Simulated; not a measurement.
# Cu10CO: the cost of one run

Method: DFT PBE+D3(BJ), scalar-relativistic, plane waves, PAW.

3 further runs of the same task are left out: 3 set aside as unsound or not needed. Runs told in other sessions of the task aren't counted.

### Step 1. Starting point

Symmetry: Fm-3m, No. 225, cubic system. The conventional cell has a = 3.562 Å, b = 3.562 Å, c = 3.562 Å, α = 90.00°, β = 90.00°, γ = 90.00°. Cu (site symmetry m-3m) is surrounded by 12 Cu at 2.52 Å.

As a file:

```
Cu
1.0
     0.00000    1.78114    1.78114
     1.78114    0.00000    1.78114
     1.78114    1.78114    0.00000
Cu
1
Direct
  0.00000 0.00000 0.00000
```

It is the result of an earlier relaxation at this level (volume 11.30 Å³/atom; gap on the mesh: none (metal)).

### Step 4. The grid

Atoms count from 1 in the order of the input.

CO (O end down) is moved over the surface cell at a fixed height above a rigid substrate; the origin of the map has the adsorbate above Cu9; the height is held at 2.70 Å.

- position of O11 along the first surface vector, from above Cu9: 6 values from 0.000 to 0.833, periodic
- position of O11 along the second surface vector, from above Cu9: 8 values from 0.000 to 0.875, periodic

Nothing else is relaxed. Points are written as (first, second).

The two vectors of the plane (Å): (2.519, 0.000, 0.000); (0.000, 3.562, 0.000).

(The set-up runs are not shown.)

### Step 5. The run at (0/6, 2/8) of the map's two axes

The input, input.yaml:

```yaml
crystal:
  lattice:
    - [5.0378287988, 0.0, 0.0]
    - [0.0, 3.5622829061, 0.0]
    - [0.0, 0.0, 23.3695828997]
  atoms:
    - { symbol: Cu, position: [0.25, 0.5, 0.1711626612] }
    - { symbol: Cu, position: [0.75, 0.5, 0.1711626612] }
    - { symbol: Cu, position: [0.0, 0.0, 0.2250556727] }
    - { symbol: Cu, position: [0.5, 0.0, 0.2250556727] }
    - { symbol: Cu, position: [0.25, 0.5, 0.2792892681] }
    - { symbol: Cu, position: [0.75, 0.5, 0.2792892681] }
    - { symbol: Cu, position: [0.0, 0.0, 0.3353023045] }
    - { symbol: Cu, position: [0.5, 0.0, 0.3353023045] }
    - { symbol: Cu, position: [0.25, 0.5, 0.385953953] }
    - { symbol: Cu, position: [0.75, 0.5, 0.385953953] }
    - { symbol: O, position: [0.25, 0.75, 0.5014887493] }
    - { symbol: C, position: [0.25, 0.75, 0.5506980144] }
basis:
  ecutwfc: 420
kpoints:
  mp_grid: { grid: [5, 8, 1] }
hamiltonian:
  xc: pbe
  pseudopotentials: { kind: paw, paw: { folder: soft_1 } }
  dispersion: d3bj
scf:
  occupations: { method: gaussian, width: 0.1 }
output:
  forces: true
  eigenvalues: true
efield:
  axis: 3
  dipole_correction: true
  ramp_width: 0.04
```

The run is started by

```sh
dft run input.yaml --threads 4 --pin off --max-ram 12288MiB --backend cpu --events-out ev --progress --plain --runs-dir out
```

Q: Estimate wall time and peak memory on 4 threads of Arm Neoverse N1, shared host.

About 51 s, with a peak of 1.5 GiB.
